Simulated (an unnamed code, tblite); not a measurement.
# The cluster C4Na+: a ladder of methods and basis sets

The task here is to estimate one member of a computed series from the others.

The runs use the unnamed code, Gaussian basis; as each input shows.

Plan: GFN1-xTB, GFN2-xTB, PBE-D4/def2-TZVP, r2SCAN-D4/def2-TZVP, BLYP-D4/def2-TZVP, LDA/def2-TZVP, B2PLYP/def2-TZVP, CAM-B3LYP-D4/def2-TZVP, HF/def2-TZVP, PBE+5HF/def2-TZVP, PBE+10HF/def2-TZVP, PBE+15HF/def2-TZVP, PBE+35HF/def2-TZVP, PBE+50HF/def2-TZVP, PBE-D4/def2-SVP, PBE0-D4/def2-SVP, HF/STO-3G, HF/6-31G, B3LYP-D4/6-31G, CCSD(T)/def2-TZVPP, MP2/def2-TZVP, RPA/def2-TZVP.

## The structure

The singlet was relaxed beforehand with r2SCAN-D4/def2-SVP. At that level it is the lowest of the isomers that a small search found.

5 atoms, charge 1, spin multiplicity 1.

Bond lengths: Na1–C4 2.513 Å, C2–C3 1.463 Å, C2–C5 1.463 Å, C3–C4 1.423 Å, C3–C5 1.502 Å, C4–C5 1.423 Å. Angles: C3–C2–C5 61.8°, C2–C3–C4 117.2°, C2–C3–C5 59.1°, C4–C3–C5 58.1°, Na1–C4–C3 148.2°, Na1–C4–C5 148.1°, C3–C4–C5 63.7°, C2–C5–C3 59.1°, C2–C5–C4 117.2°, C3–C5–C4 58.1°.

The ion is computed in the gas phase, without counter-ions or solvent.

PBE0-D4/def2-TZVP was run before; its log isn't repeated, and its numbers join the tables.

The first run:

Tight binding, by tblite at 300 K electronic temperature and without a spin-polarisation term:

```python
tblite.interface.Calculator('GFN1-xTB', numbers, positions, charge=1, uhf=0).singlepoint()
```

Tight binding, by tblite at 300 K electronic temperature and without a spin-polarisation term:

```python
tblite.interface.Calculator('GFN2-xTB', numbers, positions, charge=1, uhf=0).singlepoint()
```

start.molden holds the orbitals of an earlier run on this state, given as this run's starting guess.

The input, in.yaml:

```yaml
crystal:
  periodic: [false, false, false]
  atoms:
    - {symbol: Na, position_ang: [1.250984, -2.708118, 0.144123]}
    - {symbol: C, position_ang: [-0.834588, 1.804553, -0.092806]}
    - {symbol: C, position_ang: [0.374054, 0.981242, -0.048748]}
    - {symbol: C, position_ang: [0.199310, -0.429102, 0.018464]}
    - {symbol: C, position_ang: [-0.989761, 0.351425, -0.021033]}
basis:
  gaussian: {orbitals: def2-TZVP, initial_orbitals: start.molden}
total_charge: 1
hamiltonian: {xc: pbe, dispersion: d4}
scf: {omitted_lower_state_checks: [starts]}
output: {orbitals: {seedname: orbitals}}
```

Command:

```console
dft run in.yaml --threads 4 --pin off --events-out ev --progress --plain --max-ram 3916MiB
```

Steps of the session up to this table: PBE-D4/def2-TZVP; r2SCAN-D4/def2-TZVP; BLYP-D4/def2-TZVP; LDA/def2-TZVP; B2PLYP/def2-TZVP; CAM-B3LYP-D4/def2-TZVP; HF/def2-TZVP; PBE+5HF/def2-TZVP; PBE+10HF/def2-TZVP; PBE+15HF/def2-TZVP; PBE+35HF/def2-TZVP; PBE+50HF/def2-TZVP; PBE-D4/def2-SVP; PBE0-D4/def2-SVP; HF/STO-3G; HF/6-31G; B3LYP-D4/6-31G; CCSD(T)/def2-TZVPP; MP2/def2-TZVP; RPA/def2-TZVP.

One of the session's tables, all rows but one given; the rest of the session is left out.

```
                 level  HOMO (eV)  LUMO (eV)  gap (eV)
             HF/STO-3G     -13.48      -1.74     11.74
              HF/6-31G          ?          ?         ?
          HF/def2-TZVP     -15.59      -4.80     10.78
         LDA/def2-TZVP     -11.37     -10.63      0.74
       PBE-D4/def2-SVP     -11.20     -10.39      0.81
      PBE-D4/def2-TZVP     -11.30     -10.31      0.99
     BLYP-D4/def2-TZVP     -11.19     -10.09      1.11
   r2SCAN-D4/def2-TZVP     -11.59     -10.06      1.53
        B3LYP-D4/6-31G     -12.19      -9.39      2.80
      PBE0-D4/def2-SVP     -12.60      -9.27      3.33
     PBE0-D4/def2-TZVP     -12.67      -9.16      3.51
CAM-B3LYP-D4/def2-TZVP     -14.05      -7.90      6.15
     PBE+5HF/def2-TZVP     -11.58     -10.08      1.49
    PBE+10HF/def2-TZVP     -11.85      -9.85      2.00
    PBE+15HF/def2-TZVP     -12.12      -9.62      2.51
    PBE+35HF/def2-TZVP     -13.20      -8.70      4.51
    PBE+50HF/def2-TZVP     -14.00      -8.01      5.98
```

**Question.** Estimate the row for HF/6-31G.

As computed: HOMO (eV): -15.40; LUMO (eV): -4.99; gap (eV): 10.40. In the column «HOMO (eV)» it lies between HF/def2-TZVP (-15.59) and CAM-B3LYP-D4/def2-TZVP (-14.05).

Time and hardware: inputs of 5 atoms, on AMD EPYC 9R45. PBE-D4/def2-SVP single point in the unnamed code, 0.25 s on 4 threads; PBE-D4/def2-TZVP single point in the unnamed code, 0.4 s on 4 threads; MP2/def2-TZVP single point in the unnamed code, 0.5 s on 4 threads; CAM-B3LYP-D4/def2-TZVP single point in the unnamed code, 0.7 s on 4 threads; CCSD(T)/def2-TZVPP single point in the unnamed code, 4.6 s on 4 threads. Each time covers all that its run computed. The hosts were shared with other jobs. The unnamed code was a development build.
